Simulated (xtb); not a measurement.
# Si2N2H8 (SMILES NN([SiH3])[SiH3]) at GFN1-xTB


Program for the calculation: xtb 6.7.1.

7 further runs of the same task are left out: 1 that didn't finish, 6 set aside as unsound or not needed.

### Step 1. The molecule

Si2N2H8 has 12 atoms, charge 0, and is taken as a singlet. SMILES: `NN([SiH3])[SiH3]`. The shape is that of a GFN2-xTB optimisation. This is one conformer, not always the lowest.

Bond lengths: N1–N2 1.451 Å, N2–Si3 1.736 Å, N2–Si4 1.739 Å, N1–H5 1.019 Å, N1–H6 1.020 Å, Si3–H7 1.457 Å, Si3–H8 1.465 Å, Si3–H9 1.471 Å, Si4–H10 1.470 Å, Si4–H11 1.465 Å, Si4–H12 1.457 Å. Some angles: N1–N2–Si3 114.8°, N1–N2–Si4 113.1°, Si3–N2–Si4 127.6°, N2–N1–H5 107.1°, N2–N1–H6 106.8°, N2–Si3–H7 105.2°, N2–Si3–H8 113.5°, N2–Si3–H9 104.6°, N2–Si4–H10 104.8°, N2–Si4–H11 113.0°.

### Step 2. Energy and forces at GFN1-xTB

File input.xyz:

```xyz
12

N     -1.184460     0.958370    -0.494190
N     -0.046630     0.190370    -0.023460
Si    -0.208000    -0.436790     1.587580
Si     0.930150    -0.442270    -1.316040
H     -1.542500     1.482310     0.302610
H     -0.823080     1.643930    -1.157500
H      1.092210    -1.012610     1.904170
H     -1.289370    -1.415690     1.728380
H     -0.520620     0.739290     2.414190
H      1.308260     0.735320    -2.110860
H      0.205450    -1.384870    -2.171730
H      2.078590    -1.057360    -0.663160
```

Command:

```
$ xtb --json --grad --gfn 1 -P 1 -- input.xyz > input.out 2> xtb.err
```

Output:

```text
* xtb version 6.7.1
[...]
          :  # basis functions                  44          :
[...]
          :  # electrons                        26          :
[...]
          :  Hamiltonian                  GFN1-xTB          :
[...]
          :  net charge                          0          :
          :  unpaired electrons                  0          :
[...]
   *** convergence criteria satisfied after 10 iterations ***
[...]
         ::                     SUMMARY                     ::
         :::::::::::::::::::::::::::::::::::::::::::::::::::::
         :: total energy             -14.455183949209 Eh    ::
         :: gradient norm              0.036961661742 Eh/a0 ::
         :: HOMO-LUMO gap              4.958727431058 eV    ::
         ::.................................................::
         :: SCC energy               -14.569739756183 Eh    ::
         :: -> electrostatic           0.024962736481 Eh    ::
         :: repulsion energy           0.118878639631 Eh    ::
         :: dispersion energy         -0.004322832657 Eh    ::
         :: halogen bond corr.         0.000000000000 Eh    ::
         :: add. restraining           0.000000000000 Eh    ::
         :: total charge              -0.000000000000 e     ::
         :::::::::::::::::::::::::::::::::::::::::::::::::::::
[...]
        13        2.0000           -0.3794442             -10.3252 (HOMO)
        14                         -0.1972144              -5.3665 (LUMO)
[...]
     #   Z sym  total        # sym  WBO       # sym  WBO       # sym  WBO
 ---------------------------------------------------------------------------
     1   7 N    2.989 --     6 H    0.949     5 H    0.947     2 N    0.922
     2   7 N    3.383 --     3 Si   1.202     4 Si   1.189     1 N    0.922
     3  14 Si   4.240 --     2 N    1.202     8 H    0.936     9 H    0.935
                             7 H    0.932     4 Si   0.129
     4  14 Si   4.237 --     2 N    1.189    11 H    0.937    10 H    0.936
                            12 H    0.932     3 Si   0.129
     5   1 H    0.974 --     1 N    0.947
     6   1 H    0.976 --     1 N    0.949
     7   1 H    0.990 --     3 Si   0.932
     8   1 H    0.990 --     3 Si   0.936
     9   1 H    0.988 --     3 Si   0.935
    10   1 H    0.988 --     4 Si   0.936
    11   1 H    0.990 --     4 Si   0.937
[...]
          | TOTAL ENERGY              -14.455183949209 Eh   |
          | GRADIENT NORM               0.036961661742 Eh/α |
          | HOMO-LUMO GAP               4.958727431058 eV   |
           -------------------------------------------------
[...]
```

Standard error:

```text
normal termination of xtb
```

Wall time 0.05 s (1 thread of Intel Xeon Platinum 8259CL at 2.50GHz (Skylake/Cascade Lake), shared host).

### Step 3. Energy and gradient at GFN1-xTB (ddCOSMO acetonitrile)

File mol.json:

```json
{
 "schema_name": "qcschema_molecule",
 "schema_version": 2,
 "symbols": [
  "N",
  "N",
  "Si",
  "Si",
  "H",
  "H",
  "H",
  "H",
  "H",
  "H",
  "H",
  "H"
 ],
 "geometry": [
  -2.23830501,
  1.81105683,
  -0.93388375,
  -0.08811793,
  0.35974716,
  -0.04433297,
  -0.39306303,
  -0.82541347,
  3.0000914,
  1.75772875,
  -0.83576917,
  -2.48695517,
  -2.91490255,
  2.80115993,
  0.57185002,
  -1.55539578,
  3.10657747,
  -2.18735799,
  2.06397777,
  -1.91355557,
  3.59835979,
  -2.43655617,
  -2.67526638,
  3.26616484,
  -0.98382922,
  1.39705563,
  4.56215791,
  2.4722531,
  1.38955341,
  -3.98894729,
  0.38824423,
  -2.61702502,
  -4.10397492,
  3.92796583,
  -1.99812082,
  -1.25319078
 ],
 "molecular_charge": 0,
 "molecular_multiplicity": 1
}
```

Command:

```
$ xtb mol.json --cosmo acetonitrile --molden --gfn 1 --grad --parallel 1 > out.txt 2> xtb.err
```

Output, shortened:

```text
* xtb version 6.7.1
[...]
      * Solvation model:               COSMO
        Solvent                        acetonitrile
[...]
        Solvent mass                       4.1050E+01 g/mol
[...]
          :  # basis functions                  44          :
[...]
          :  # electrons                        26          :
[...]
          :  Hamiltonian                  GFN1-xTB          :
[...]
          :  net charge                          0          :
          :  unpaired electrons                  0          :
[...]
   *** convergence criteria satisfied after 11 iterations ***
[...]
         ::                     SUMMARY                     ::
         :::::::::::::::::::::::::::::::::::::::::::::::::::::
         :: total energy             -14.477830898935 Eh    ::
         :: total w/o Gsasa/hb       -14.457661755662 Eh    ::
         :: gradient norm              0.039603015689 Eh/a0 ::
         :: HOMO-LUMO gap              4.916686602232 eV    ::
         ::.................................................::
         :: SCC energy               -14.592386706258 Eh    ::
         :: -> electrostatic           0.026559168349 Eh    ::
         :: -> Gsolv                  -0.022890897334 Eh    ::
         ::    -> Gelec               -0.002721754060 Eh    ::
         ::    -> Gsasa               -0.020169143274 Eh    ::
         ::    -> Ghb                  0.000000000000 Eh    ::
         ::    -> Gshift               0.000000000000 Eh    ::
         :: repulsion energy           0.118878639979 Eh    ::
         :: dispersion energy         -0.004322832657 Eh    ::
         :: halogen bond corr.         0.000000000000 Eh    ::
[...]
        13        2.0000           -0.3789618             -10.3121 (HOMO)
        14                         -0.1982769              -5.3954 (LUMO)
[...]
          | TOTAL ENERGY              -14.477830898935 Eh   |
          | GRADIENT NORM               0.039603015689 Eh/α |
          | HOMO-LUMO GAP               4.916686602232 eV   |
           -------------------------------------------------
[...]
```

Standard error:

```text
normal termination of xtb
```

It took 0.17 s on 1 thread of Intel Xeon Platinum 8259CL at 2.50GHz (Skylake/Cascade Lake), shared host.

### Step 4. Summary of results

At GFN1-xTB:

| quantity | value |
| --- | --- |
| gas phase: total energy | -14.45518 Eh |
| gas phase: dipole moment | 1.65 D |
| gas phase: HOMO energy | -10.33 eV |
| gas phase: LUMO energy | -5.37 eV |
| gas phase: HOMO–LUMO gap | 4.96 eV |
| gas phase: dispersion energy | -11.35 kJ/mol |
| gas phase: largest force on an atom | 1.257 eV/Å |
| ddCOSMO, acetonitrile: total energy | -14.47783 Eh |
| ddCOSMO, acetonitrile: dipole moment | 1.81 D |
| ddCOSMO, acetonitrile: HOMO energy | -10.31 eV |
| ddCOSMO, acetonitrile: LUMO energy | -5.40 eV |
| ddCOSMO, acetonitrile: HOMO–LUMO gap | 4.92 eV |
| ddCOSMO, acetonitrile: dispersion energy | -11.35 kJ/mol |
| ddCOSMO, acetonitrile: solvent term in the energy | -60.1 kJ/mol |
| ddCOSMO, acetonitrile: largest force on an atom | 1.306 eV/Å |
| energy change from gas to solvent at fixed shape | -0.616 eV |

**Reading.** The solvent model (ddCOSMO, acetonitrile) lowers the energy by 0.62 eV (−59.5 kJ/mol) at the same shape. The largest force (ddCOSMO, acetonitrile) is 1.31 eV/Å: the shape isn't a stationary point for this species at this level. The largest force (gas phase) is 1.26 eV/Å: the shape isn't a stationary point for this species at this level. Mulliken charges (gas phase) run from -0.34 on N1 to +0.31 on Si4.
